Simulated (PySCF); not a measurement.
# C₆H₅NO: NMR shifts and electronic excitations in gas and solvents

Aim: compute the NMR shifts and electronic excitations of C₆H₅NO (`C#C/C(=C\C#N)OC`), and see what a dielectric continuum does where one was used.

Programs: PySCF 2.14.0, with density-fitted response routines of our own. Each step states its level of theory. These are calculated values for one molecule, in the gas phase or a continuum, unless marked as measured. Atoms are numbered from 0 throughout.

## (1) The starting structure

13 atoms, charge 0, multiplicity 1; geometry from: GFN2-xTB. The atoms were then displaced at random by about 0.01 Å, so the start is not that level's minimum.

Bonds of the start (Å): C0–C1 1.20, C1–C2 1.43, C2–C3 1.37, C3–C4 1.36, C4–N5 1.15, C2–O6 1.32, O6–C7 1.41, C0–H8 1.07, C3–H9 1.09, C7–H10 1.10, C7–H11 1.08, C7–H12 1.10.

## (2) Geometry optimisation at PBE0-D3(BJ)/def2-SVP

What the job is given:

```
{"job": {"xc": "PBE0", "basis": "def2-SVP", "d3": "d3bj", "grid": 1, "shake": 0.01, "kind": "geom"}, "charge": 0, "multiplicity": 1}
C      1.156000     1.154670     1.449820
C      0.628800     0.431440     0.644790
C     -0.000610    -0.427700    -0.306030
C      0.703450    -1.521810    -0.749940
C      1.952680    -1.864640    -0.321590
N      3.007290    -2.148600     0.030270
O     -1.212580    -0.157590    -0.757360
C     -1.851460     1.002370    -0.269740
H      1.600160     1.815380     2.162900
H      0.197890    -2.180320    -1.456190
H     -2.846900     1.022550    -0.746490
H     -1.297670     1.903700    -0.500640
H     -2.031240     0.953670     0.809870
```

Started as:

```
OMP_NUM_THREADS=1 python probes_run.py task.json out
```

One launch serves the whole session: the jobs run in the order shown.

Standard output:

```text
step   0  E = -360.81278731  max force = 0.055962
step   1  E = -360.81669471  max force = 0.016191
step   2  E = -360.81687114  max force = 0.009526
step   3  E = -360.81749757  max force = 0.002891
step   4  E = -360.81756329  max force = 0.000813
step   5  E = -360.81758323  max force = 0.000928
step   6  E = -360.81760153  max force = 0.000810
step   7  E = -360.81761401  max force = 0.000584
step   8  E = -360.81761602  max force = 0.000249
optimisation converged
```

Wall time 2 min (1 thread of Arm Neoverse N1, shared host); peak memory 0.53 GiB.

The steps of the relaxation:

| step | energy from step 0 (eV) | largest force component (eV/Å) |
| --- | --- | --- |
| 0 | 0.0000 | 2.8777 |
| 1 | -0.1063 | 0.8326 |
| 2 | -0.1111 | 0.4898 |
| 3 | -0.1282 | 0.1487 |
| 4 | -0.1300 | 0.0418 |
| 5 | -0.1305 | 0.0477 |
| 6 | -0.1310 | 0.0417 |
| 7 | -0.1313 | 0.0300 |
| 8 | -0.1314 | 0.0128 |

Close pairs (by a distance rule), those that changed most:

| bond | before (Å) | after (Å) | change (Å) |
| --- | --- | --- | --- |
| C3–C4 | 1.364 | 1.414 | +0.050 |
| C7–H11 | 1.083 | 1.102 | +0.019 |
| C2–O6 | 1.321 | 1.338 | +0.017 |
| C2–C3 | 1.375 | 1.360 | -0.015 |
| C4–N5 | 1.147 | 1.162 | +0.014 |
| C0–C1 | 1.204 | 1.212 | +0.009 |
| C7–H10 | 1.104 | 1.096 | -0.007 |
| C0–H8 | 1.069 | 1.075 | +0.007 |

The final coordinates are the input of the step that follows.

| at the end point | value |
| --- | --- |
| point group (found at 0.08 Å tolerance) | Cs |
| rotational constants (GHz, main isotopes) | 3.848, 1.406, 1.037 |
| dipole moment (D) | 5.54 |

## (3) NMR shieldings: PBE0/pcSseg-1 in methanol

What the job is given:

```
{"job": {"kind": "nmr", "xc": "PBE0", "basis": "pcSseg-1", "solvent": "methanol", "pop": true}, "charge": 0, "multiplicity": 1}
C      1.581225     1.104550     1.923666
C      1.026466     0.359781     1.144308
C      0.388165    -0.530922     0.227505
C      0.950981    -1.713177    -0.140165
C      2.203927    -2.151886     0.347259
N      3.229705    -2.540111     0.730185
O     -0.801033    -0.205918    -0.292415
C     -1.402251     1.020936     0.059922
H      2.086651     1.754204     2.615587
H      0.410287    -2.348511    -0.845255
H     -2.353557     1.059186    -0.483978
H     -0.775921     1.876554    -0.238510
H     -1.597334     1.078076     1.142475
```

With the program's defaults for keys left out, this is: GIAO PBE0/pcSseg-1 NMR shielding, non-relativistic, IEF-PCM methanol.

Standard output:

```text
coarse grid: 11768 points
cycle   1  E = -360.9137410162  dE =  1.227e+00  |g| = 6.103e-01  |ddm| = 3.603e+00
cycle   2  E = -360.7810869022  dE =  1.327e-01  |g| = 1.012e+00  |ddm| = 1.451e+00
cycle   3  E = -360.9827184748  dE = -2.016e-01  |g| = 1.841e-01  |ddm| = 9.314e-01
cycle   4  E = -360.9896967741  dE = -6.978e-03  |g| = 6.614e-02  |ddm| = 1.616e-01
cycle   5  E = -360.9905887311  dE = -8.920e-04  |g| = 1.536e-02  |ddm| = 5.271e-02
cycle   6  E = -360.9906321344  dE = -4.340e-05  |g| = 6.041e-03  |ddm| = 1.628e-02
cycle   7  E = -360.9906396680  dE = -7.534e-06  |g| = 1.859e-03  |ddm| = 5.814e-03
final grid: 116312 points
cycle   8  E = -361.0488559064  dE = -1.737e-05  |g| = 1.164e-02  |ddm| = 5.260e-02
cycle   9  E = -361.0488132531  dE =  4.265e-05  |g| = 1.903e-02  |ddm| = 2.089e-02
cycle  10  E = -361.0488811692  dE = -6.792e-05  |g| = 1.786e-03  |ddm| = 1.408e-02
cycle  11  E = -361.0488819245  dE = -7.553e-07  |g| = 4.396e-04  |ddm| = 1.566e-03
cycle  12  E = -361.0488819642  dE = -3.967e-08  |g| = 1.434e-04  |ddm| = 3.609e-04
cycle  13  E = -361.0488819685  dE = -4.356e-09  |g| = 4.762e-05  |ddm| = 1.285e-04
cycle  14  E = -361.0488819691  dE = -5.401e-10  |g| = 1.627e-05  |ddm| = 4.618e-05
converged SCF energy = -361.0488819691

GIAO shielding tensors (ppm)
atom      isotropic    diamagn.    paramagn.     s11        s22        s33       span
  0 C       78.258     257.226    -178.968     15.554     29.846    189.375    173.822
  1 C      109.710     258.227    -148.516     15.256     17.674    296.201    280.945
  2 C       19.608     246.353    -226.745    -78.350     37.880     99.294    177.644
  3 C       97.497     251.564    -154.068      5.829    136.829    149.832    144.002
  4 C       58.324     257.648    -199.324    -57.010    -54.860    286.844    343.854
  5 N      -40.846     341.724    -382.570   -199.528   -140.324    217.314    416.842
  6 O      193.731     397.821    -204.091     60.381    232.021    288.790    228.409
  7 C      126.429     245.016    -118.588     99.404    100.410    179.471     80.067
  8 H       26.787      32.139      -5.351     22.912     23.413     34.036     11.124
  9 H       25.913      27.994      -2.080     22.247     25.996     29.497      7.249
 10 H       27.209      27.485      -0.276     23.412     25.329     32.884      9.472
 11 H       27.301      28.711      -1.410     23.881     25.532     32.491      8.610
 12 H       27.281      28.157      -0.876     23.840     25.573     32.430      8.590
```

It took 34 s on 1 thread of Arm Neoverse N1, shared host; peak memory 0.84 GiB.

Shifts follow as δ = σ(reference) − σ, with reference shieldings (ppm) from runs at the same level and on the same kind of geometry: ¹H TMS 31.24, ¹³C TMS 185.5, ¹⁵N NH3 268.5, ¹⁷O H2O 343.0. The references are single molecules in the same continuum, so shifts against H2O, NH3, PH3, H3PO4 or CFCl3 are not on the usual liquid scales and can be off by tens of ppm. Atoms listed in one row are averaged.

| atoms | environment | σ (ppm) | δ (ppm) |
| --- | --- | --- | --- |
| C2 | alkene carbon bearing oxygen | 19.6 | 165.9 |
| C4 | nitrile carbon | 58.3 | 127.1 |
| C0 | terminal alkyne carbon | 78.3 | 107.2 |
| C3 | β carbon of an enol-ether or enamine type C=C | 97.5 | 88.0 |
| C1 | alkyne carbon | 109.7 | 75.8 |
| C7 | methyl carbon bonded to O | 126.4 | 59.0 |
| H9 | hydrogen on a β carbon of an enol-ether or enamine type C=C | 25.91 | 5.33 |
| H8 | hydrogen on a terminal alkyne carbon | 26.79 | 4.45 |
| H10, H11, H12 | hydrogen on a methyl carbon bonded to O | 27.26 | 3.98 |
| N5 | nitrile nitrogen | -40.8 | 309.4 |
| O6 | ether oxygen | 193.7 | 149.2 |

The run also stored atomic charges by several schemes (e):

| atoms | Mulliken | IAO | Hirshfeld | ESP fit |
| --- | --- | --- | --- | --- |
| C0 | -0.30 | -0.15 | -0.04 | -0.29 |
| C1 | 0.21 | -0.09 | -0.05 | -0.20 |
| C2 | 0.26 | 0.25 | 0.12 | 0.71 |
| C3 | -0.16 | -0.27 | -0.07 | -0.87 |
| C4 | 0.12 | 0.16 | 0.07 | 0.69 |
| N5 | -0.34 | -0.33 | -0.30 | -0.64 |
| O6 | -0.47 | -0.30 | -0.09 | -0.32 |
| C7 | -0.05 | -0.21 | -0.02 | -0.17 |

Mayer bond orders: C0–C1 2.35, C1–C2 0.98, C2–C3 1.68, C3–C4 1.09, C4–N5 2.99, C2–O6 1.08, O6–C7 0.86.

## (4) Shielding tensors: PBE0/pcSseg-1 in tetrahydrofuran

Settings changed since step 3:

```diff
@@ -1,2 +1,2 @@
-{"job": {"kind": "nmr", "xc": "PBE0", "basis": "pcSseg-1", "solvent": "methanol", "pop": true}, "charge": 0, "multiplicity": 1}
+{"job": {"kind": "nmr", "xc": "PBE0", "basis": "pcSseg-1", "solvent": "tetrahydrofuran", "pop": false}, "charge": 0, "multiplicity": 1}
 C      1.581225     1.104550     1.923666
```

With the program's defaults for keys left out, this is: GIAO PBE0/pcSseg-1 NMR shielding, non-relativistic, IEF-PCM tetrahydrofuran.

Standard output:

```text
coarse grid: 11768 points
cycle   1  E = -360.9101443978  dE =  1.231e+00  |g| = 6.135e-01  |ddm| = 3.604e+00
cycle   2  E = -360.7697551427  dE =  1.404e-01  |g| = 1.031e+00  |ddm| = 1.479e+00
cycle   3  E = -360.9797117644  dE = -2.100e-01  |g| = 1.924e-01  |ddm| = 9.606e-01
cycle   4  E = -360.9873481336  dE = -7.636e-03  |g| = 6.844e-02  |ddm| = 1.687e-01
cycle   5  E = -360.9883023815  dE = -9.542e-04  |g| = 1.606e-02  |ddm| = 5.509e-02
cycle   6  E = -360.9883497030  dE = -4.732e-05  |g| = 6.550e-03  |ddm| = 1.728e-02
cycle   7  E = -360.9883588167  dE = -9.114e-06  |g| = 2.030e-03  |ddm| = 6.145e-03
final grid: 116312 points
cycle   8  E = -361.0465850386  dE = -1.740e-05  |g| = 1.152e-02  |ddm| = 5.224e-02
cycle   9  E = -361.0465408878  dE =  4.415e-05  |g| = 1.902e-02  |ddm| = 2.069e-02
cycle  10  E = -361.0466098800  dE = -6.899e-05  |g| = 1.936e-03  |ddm| = 1.410e-02
cycle  11  E = -361.0466107719  dE = -8.919e-07  |g| = 4.918e-04  |ddm| = 1.665e-03
cycle  12  E = -361.0466108220  dE = -5.009e-08  |g| = 1.387e-04  |ddm| = 3.942e-04
cycle  13  E = -361.0466108259  dE = -3.935e-09  |g| = 5.169e-05  |ddm| = 1.316e-04
cycle  14  E = -361.0466108265  dE = -6.190e-10  |g| = 2.012e-05  |ddm| = 5.019e-05
converged SCF energy = -361.0466108265

GIAO shielding tensors (ppm)
atom      isotropic    diamagn.    paramagn.     s11        s22        s33       span
  0 C       78.917     257.527    -178.610     16.232     30.995    189.524    173.292
  1 C      109.619     257.976    -148.357     15.070     17.563    296.224    281.154
  2 C       20.309     246.453    -226.144    -77.690     39.358     99.259    176.949
  3 C       96.645     251.599    -154.954      4.188    135.848    149.898    145.710
  4 C       59.228     257.603    -198.375    -56.152    -53.756    287.592    343.744
  5 N      -44.832     341.377    -386.209   -204.290   -147.023    216.817    421.107
  6 O      196.696     397.708    -201.012     65.971    235.316    288.801    222.829
  7 C      126.593     244.968    -118.375     99.854    100.684    179.240     79.386
  8 H       26.889      32.198      -5.308     23.035     23.534     34.099     11.065
  9 H       25.957      28.084      -2.127     22.327     26.001     29.544      7.217
 10 H       27.251      27.531      -0.280     23.454     25.382     32.918      9.463
 11 H       27.344      28.756      -1.412     23.924     25.575     32.531      8.607
 12 H       27.322      28.201      -0.878     23.882     25.616     32.469      8.586
```

It took 29 s on 1 thread of Arm Neoverse N1, shared host; peak memory 0.89 GiB.

Key values: δ C2 165.0, C4 126.1, C0 106.4, C3 88.6, H9 5.29, H8 4.35 ppm.

[end of part 1 of 2]
